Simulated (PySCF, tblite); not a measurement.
# CH4Cl3FGe2: geometry, infrared bands and NMR shifts

Wanted: the infrared bands and NMR shifts of CH4Cl3FGe2 (`[F][GeH2][Ge]([Cl])([Cl])[CH2]Cl`), by calculation.

Computed with tblite 0.8.0 and PySCF 2.14.0, with density-fitted response routines of our own, on a single molecule in the gas phase. Atoms are numbered from 0 throughout.

### 1 Starting geometry

11 atoms, charge 0, multiplicity 1; geometry from: force field or distance geometry start.

Bonds of the start (Å): F0–Ge1 1.77, Ge1–Ge2 2.38, Ge2–Cl3 2.15, Ge2–Cl4 2.17, Ge2–C5 1.94, C5–Cl6 1.78, Ge1–H7 1.57, Ge1–H8 1.53, C5–H9 1.12, C5–H10 1.11.

### 2 Relaxing the molecule with GFN2-xTB

The job: settings as JSON, then the geometry in Å.

```
{"job": {"kind": "relax", "xc": "GFN2-xTB", "basis": "xTB"}, "charge": 0, "multiplicity": 1}
F      2.004500     1.338600     1.675000
Ge     1.797700     0.544200     0.105000
Ge    -0.188800    -0.752100     0.254300
Cl     0.033100    -2.691700    -0.648100
Cl    -0.626100    -1.024600     2.361000
C     -1.726600     0.092600    -0.584800
Cl    -1.702800     1.837100    -0.247000
H      3.027400    -0.403900    -0.106900
H      1.789200     1.578200    -1.023600
H     -2.635500    -0.390900    -0.138900
H     -1.766600    -0.124800    -1.671700
```

Started as:

```bash
OMP_NUM_THREADS=1 python probes_run.py task.json out
```

One launch serves the whole session: the jobs run in the order shown.

The program printed:

```text
step      E/eV     max force
  0    -722.94963    1.766
  1    -723.03343    0.807
  2    -723.08011    0.687
  3    -723.10395    0.603
  4    -723.13526    0.452
  5    -723.15715    0.454
  6    -723.17886    0.388
  7    -723.19286    0.422
  8    -723.20549    0.351
  9    -723.21453    0.284
 10    -723.22211    0.189
 11    -723.22560    0.115
 12    -723.22695    0.092
 13    -723.22840    0.120
 14    -723.23062    0.174
 15    -723.23341    0.198
 16    -723.23604    0.156
 17    -723.23787    0.121
 18    -723.23911    0.121
 19    -723.24031    0.110
 20    -723.24185    0.163
 21    -723.24394    0.195
 22    -723.24652    0.179
 23    -723.24924    0.195
 24    -723.25195    0.160
 25    -723.25457    0.158
 26    -723.25691    0.136
 27    -723.25938    0.148
 28    -723.26213    0.165
 29    -723.26465    0.130
 30    -723.26678    0.148
 31    -723.26852    0.148
 32    -723.26994    0.127
 33    -723.27110    0.105
 34    -723.27205    0.091
 35    -723.27285    0.076
 36    -723.27347    0.057
 37    -723.27395    0.056
 38    -723.27442    0.061
 39    -723.27501    0.083
 40    -723.27569    0.098
 41    -723.27633    0.083
 42    -723.27688    0.077
 43    -723.27739    0.078
 44    -723.27799    0.084
 45    -723.27885    0.119
 46    -723.27970    0.112
 47    -723.28052    0.073
 48    -723.28128    0.081
 49    -723.28215    0.091
 50    -723.28356    0.136
 51    -723.28617    0.198
 52    -723.29014    0.255
 53    -723.29425    0.243
 54    -723.29774    0.151
 55    -723.29942    0.110
 56    -723.30025    0.155
 57    -723.30197    0.127
 58    -723.30618    0.102
 59    -723.31378    0.160
 60    -723.31788    0.290
 61    -723.32246    0.167
 62    -723.32416    0.105
 63    -723.32517    0.087
 64    -723.32580    0.086
 65    -723.32687    0.076
 66    -723.32803    0.101
 67    -723.32941    0.115
 68    -723.33065    0.097
 69    -723.33153    0.082
 70    -723.33230    0.074
 71    -723.33318    0.092
 72    -723.33439    0.118
 73    -723.33586    0.132
 74    -723.33708    0.097
 75    -723.33789    0.120
 76    -723.33868    0.076
 77    -723.33952    0.073
 78    -723.34012    0.073
 79    -723.34059    0.058
 80    -723.34100    0.062
 81    -723.34140    0.062
 82    -723.34185    0.066
 83    -723.34230    0.054
 84    -723.34262    0.035
 85    -723.34281    0.032
 86    -723.34294    0.031
 87    -723.34310    0.039
 88    -723.34334    0.040
 89    -723.34362    0.037
 90    -723.34380    0.026
 91    -723.34386    0.018
 92    -723.34390    0.016
 93    -723.34394    0.015
 94    -723.34401    0.022
 95    -723.34407    0.019
 96    -723.34411    0.012
 97    -723.34413    0.010
```

Step by step: (not every step is listed)

| step | energy from step 0 (eV) | largest force (eV/Å) |
| --- | --- | --- |
| 0 | 0.0000 | 1.7664 |
| 1 | -0.0838 | 0.8070 |
| 2 | -0.1305 | 0.6872 |
| 3 | -0.1543 | 0.6032 |
| 4 | -0.1856 | 0.4520 |
| 5 | -0.2075 | 0.4539 |
| 6 | -0.2292 | 0.3884 |
| 7 | -0.2432 | 0.4222 |
| 8 | -0.2559 | 0.3509 |
| 16 | -0.2864 | 0.1562 |
| 24 | -0.3023 | 0.1601 |
| 32 | -0.3203 | 0.1273 |
| 40 | -0.3261 | 0.0979 |
| 48 | -0.3317 | 0.0806 |
| 56 | -0.3506 | 0.1551 |
| 64 | -0.3762 | 0.0859 |
| 72 | -0.3848 | 0.1179 |
| 80 | -0.3914 | 0.0625 |
| 88 | -0.3937 | 0.0397 |
| 92 | -0.3943 | 0.0158 |
| 93 | -0.3943 | 0.0151 |
| 94 | -0.3944 | 0.0215 |
| 95 | -0.3944 | 0.0191 |
| 96 | -0.3945 | 0.0124 |
| 97 | -0.3945 | 0.0099 |

Distances of close pairs at the start and the end, largest changes first:

| bond | before (Å) | after (Å) | change (Å) |
| --- | --- | --- | --- |
| Ge1–Ge2 | 2.377 | 2.493 | +0.116 |
| Ge2–C5 | 1.945 | 2.055 | +0.110 |
| Ge1–H7 | 1.567 | 1.524 | -0.043 |
| Ge2–Cl4 | 2.169 | 2.130 | -0.038 |
| C5–H9 | 1.122 | 1.087 | -0.035 |
| C5–H10 | 1.109 | 1.087 | -0.022 |
| Ge2–Cl3 | 2.151 | 2.134 | -0.016 |
| Ge1–H8 | 1.531 | 1.517 | -0.013 |

The next job starts from the end point, and lists it.

### 3 Harmonic vibrations with GFN2-xTB

The job: settings as JSON, then the geometry in Å.

```
{"job": {"kind": "ir", "xc": "GFN2-xTB", "basis": "xTB"}, "charge": 0, "multiplicity": 1}
F      1.520964     1.919089     1.201719
Ge     1.733624     0.564175     0.101270
Ge    -0.181242    -1.025296     0.247171
Cl     0.007664    -2.672485    -1.096981
Cl    -0.639838    -1.854807     2.155081
C     -1.758399     0.128530    -0.388112
Cl    -0.998586     1.658362    -0.840291
H      3.027320    -0.001670     0.675650
H      2.036649     1.247365    -1.219340
H     -2.483175     0.322453     0.398336
H     -2.259557    -0.283046    -1.260466
```

The program printed:

```text
mode    cm-1     km/mol
  1      31.9      2.04
  2      53.5      1.91
  3      68.0      0.25
  4      87.4      4.58
  5     109.5      8.02
  6     115.2     11.42
  7     124.7      8.22
  8     142.7     11.38
  9     203.4     10.52
 10     215.8      0.45
 11     350.7     64.84
 12     354.0     73.86
 13     398.1     19.09
 14     466.7    131.82
 15     490.9     62.67
 16     551.0     64.01
 17     647.6    163.97
 18     667.6     34.04
 19     704.5     61.54
 20     784.8    378.49
 21    1046.8      3.62
 22    1113.6      2.18
 23    1390.1      7.76
 24    1779.2    249.96
 25    1864.3    534.56
 26    2985.1      1.93
 27    2993.6      5.03
```

The strongest bands and the atoms that carry them (share of the mass-weighted mode):

| cm⁻¹ | km/mol | atoms |
| --- | --- | --- |
| 351 | 64.8 | Cl3 63 %, Ge2 35 % |
| 354 | 73.9 | Cl4 61 %, Ge2 36 % |
| 467 | 131.8 | F0 73 %, Ge1 21 % |
| 551 | 64.0 | H8 74 %, H7 19 % |
| 648 | 164.0 | H7 71 %, H8 17 % |
| 785 | 378.5 | H8 53 %, H7 44 % |
| 1779 | 250.0 | H7 63 %, H8 37 % |
| 1864 | 534.6 | H8 62 %, H7 36 % |

### 4 Shielding tensors: PBE0/pcSseg-1

Same as in step 3 but for these lines:

```diff
@@ -1,2 +1,2 @@
-{"job": {"kind": "ir", "xc": "GFN2-xTB", "basis": "xTB"}, "charge": 0, "multiplicity": 1}
+{"job": {"kind": "nmr", "xc": "PBE0", "basis": "pcSseg-1"}, "charge": 0, "multiplicity": 1}
 F      1.520964     1.919089     1.201719
```

With the program's defaults for keys left out, this is: GIAO PBE0/pcSseg-1 NMR shielding, non-relativistic, gas phase.

The program printed:

```text
coarse grid: 54152 points
cycle   1  E = -5673.2563083715  dE = -7.582e-01  |g| = 1.418e+00  |ddm| = 3.367e+00
cycle   2  E = -5672.8797547939  dE =  3.766e-01  |g| = 2.017e+00  |ddm| = 2.239e+00
cycle   3  E = -5673.4380865775  dE = -5.583e-01  |g| = 3.476e-01  |ddm| = 1.634e+00
cycle   4  E = -5673.4563535186  dE = -1.827e-02  |g| = 9.571e-02  |ddm| = 2.501e-01
cycle   5  E = -5673.4572899952  dE = -9.365e-04  |g| = 2.010e-02  |ddm| = 7.069e-02
cycle   6  E = -5673.4573862094  dE = -9.621e-05  |g| = 6.483e-03  |ddm| = 2.758e-02
cycle   7  E = -5673.4573932587  dE = -7.049e-06  |g| = 1.589e-03  |ddm| = 5.544e-03
final grid: 105616 points
cycle   8  E = -5673.4573634205  dE =  2.595e-08  |g| = 1.909e-03  |ddm| = 3.397e-03
cycle   9  E = -5673.4573630595  dE =  3.610e-07  |g| = 2.414e-03  |ddm| = 3.466e-03
cycle  10  E = -5673.4573639441  dE = -8.846e-07  |g| = 2.272e-04  |ddm| = 1.980e-03
cycle  11  E = -5673.4573639544  dE = -1.028e-08  |g| = 3.706e-05  |ddm| = 1.902e-04
cycle  12  E = -5673.4573639546  dE = -2.256e-10  |g| = 6.030e-06  |ddm| = 3.114e-05
converged SCF energy = -5673.4573639546

GIAO shielding tensors (ppm)
atom      isotropic    diamagn.    paramagn.     s11        s22        s33       span
  0 F      415.033     474.379     -59.346    365.335    415.053    464.711     99.376
  1 Ge    1341.755    2750.783   -1409.028   1202.310   1252.629   1570.327    368.016
  2 Ge    1176.160    2754.777   -1578.617   1121.894   1184.414   1222.173    100.279
  3 Cl     836.411    1147.797    -311.386    717.282    834.349    957.602    240.320
  4 Cl     825.956    1147.797    -321.842    709.971    804.730    963.166    253.195
  5 C      134.318     251.153    -116.835    110.635    131.691    160.629     49.994
  6 Cl     850.377    1147.628    -297.250    730.230    862.673    958.230    228.000
  7 H       25.842      25.920      -0.078     19.101     21.596     36.828     17.727
  8 H       25.185      26.381      -1.196     19.456     20.818     35.281     15.825
  9 H       27.973      29.035      -1.062     22.087     27.700     34.132     12.046
 10 H       27.996      28.933      -0.937     22.316     27.762     33.910     11.594
```

Wall time 96 s (1 thread of Arm Neoverse N1, shared host); peak memory 0.91 GiB.

The references, computed at this level on geometries of the same kind, shield at (ppm): 1H TMS 31.72, 13C TMS 186.9, 19F CFCl3 170.9, 73Ge GeMe4 1331, 35Cl HCl 950. Their shielding less the atom's gives the shift. The references are single molecules in the gas phase, so shifts against H2O, NH3, PH3, H3PO4 or CFCl3 are not on the usual liquid scales and can be off by tens of ppm. Atoms listed in one row are averaged.

| atoms | environment | σ (ppm) | δ (ppm) |
| --- | --- | --- | --- |
| C5 | sp3 CH2 bonded to Cl and Ge | 134.3 | 52.6 |
| H7, H8 | hydrogen on a germanium bonded to F, Ge | 25.51 | 6.20 |
| H9, H10 | hydrogen on an sp3 CH2 bonded to Cl and Ge | 27.98 | 3.73 |
| F0 | fluorine bonded to Ge | 415.0 | -244.1 |
| Ge2 | germanium bonded to C, 2 Cl, Ge | 1176 | 155 |
| Ge1 | germanium bonded to F, Ge, 2 H | 1342 | -11 |
| Cl3, Cl4 | chlorine bonded to Ge | 831 | 119 |
| Cl6 | chlorine bonded to C | 850 | 99 |

Charges from the same density, by scheme (e):

| atoms | Mulliken | IAO | Hirshfeld | ESP fit |
| --- | --- | --- | --- | --- |
| F0 | -0.49 | -0.53 | -0.26 | -0.30 |
| Ge1 | 0.57 | 0.69 | 0.34 | 0.42 |
| Ge2 | 0.61 | 0.71 | 0.33 | 0.21 |
| Cl3, Cl4 | -0.29 | -0.28 | -0.14 | -0.12 |
| C5 | -0.41 | -0.49 | -0.12 | -0.34 |
| Cl6 | -0.11 | -0.03 | 0.00 | -0.08 |

Mayer bond orders: F0–Ge1 0.80, Ge1–Ge2 0.84, Ge2–Cl3 0.99, Ge2–Cl4 1.00, Ge2–C5 0.87, C5–Cl6 0.94.

Orbitals, density, ELF and potential are computed afterwards from the orbital file.

Frontier orbitals at PBE0/pcSseg-1, with the share of their density that lies nearest to each atom:

| orbital | energy (eV) | lies on |
| --- | --- | --- |
| HOMO | -8.48 | C5 18 %; Cl6 17 %; Ge1, Ge2 about 11 % each |
| LUMO | -1.60 | Ge2 30 %; Ge1 19 %; Cl4 19 % |

ELF in a plane through or near 5 of the atoms.

Ten even steps from '0' (0.00) to '9' (1.00):
```
0000000000000000000000000000
0000000000000000000000000000
0000000000000013321000000000
0000000000001357763100000000
0000000000014778984100000000
0000000000027724473100000000
0000000000018833462210000000
0000000112104886875552000000
0000001211121113623673000000
0000012155615224863652000000
0001688357538311385310000000
0004999931277266233100000000
0004999985466156221000000000
0001899972123211120000000000
0000168610000111100000000000
0000000000000000000000000000
0000000000000000000000000000
0000000000000000000000000000
0000000000000000000000000000
0000000000000000000000000000
```
The map spans 11.1 Å across and 9.6 Å up, centred on the molecule. Atoms in the plane (x, y in Å): Ge1 (-1.8, 0.0), Ge2 (0.5, -1.0), C5 (1.7, 0.7), Cl6 (0.5, 2.0), H7 (-2.9, -1.0).

On the surface of density 0.002 e/bohr³ the electrostatic potential runs from -1.33 V near F0 to 1.70 V near Ge1.

### 5 What came out

| quantity | value |
| --- | --- |
| strongest single infrared mode (GFN2-xTB) | 1864 cm⁻¹, 535 km/mol |
| zero-point energy (GFN2-xTB) | 28.2 kcal/mol |
| 13C shifts against TMS (PBE0/pcSseg-1) | 52.6 ppm |
| 1H shifts against TMS (PBE0/pcSseg-1, means over atoms taken as alike) | 6.20, 3.73 ppm |
| 19F shifts against CFCl3 (PBE0/pcSseg-1) | -244.1 ppm |
| 73Ge shifts against GeMe4 (PBE0/pcSseg-1) | 155, -11 ppm |
| 35Cl shifts against HCl (PBE0/pcSseg-1, means over atoms taken as alike) | 119, 99 ppm |
| surface potential, least and greatest | -1.33 V and 1.70 V |

**Reading.** Relaxing lowered the energy by 0.394 eV in 97 steps; the close pair that moved most is Ge1–Ge2, from 2.377 to 2.493 Å. No mode is imaginary among the 27: a minimum at this level. The strongest single mode, at 1864 cm⁻¹, moves mainly H8 and H7. Unscaled tight-binding wavenumbers are off by several per cent, some by more. Its intensities can rank the bands wrongly. At PBE0/pcSseg-1: The largest span, 368 ppm, is at Ge1, where the paramagnetic term is -1409 ppm. By nearest atom (PBE0/pcSseg-1), the HOMO sits on C5 18 %; Cl6 17 % and the LUMO on Ge2 30 %; Ge1 19 %. Spin-orbit coupling is left out, which matters for shieldings and couplings at and beside the heavy atoms.
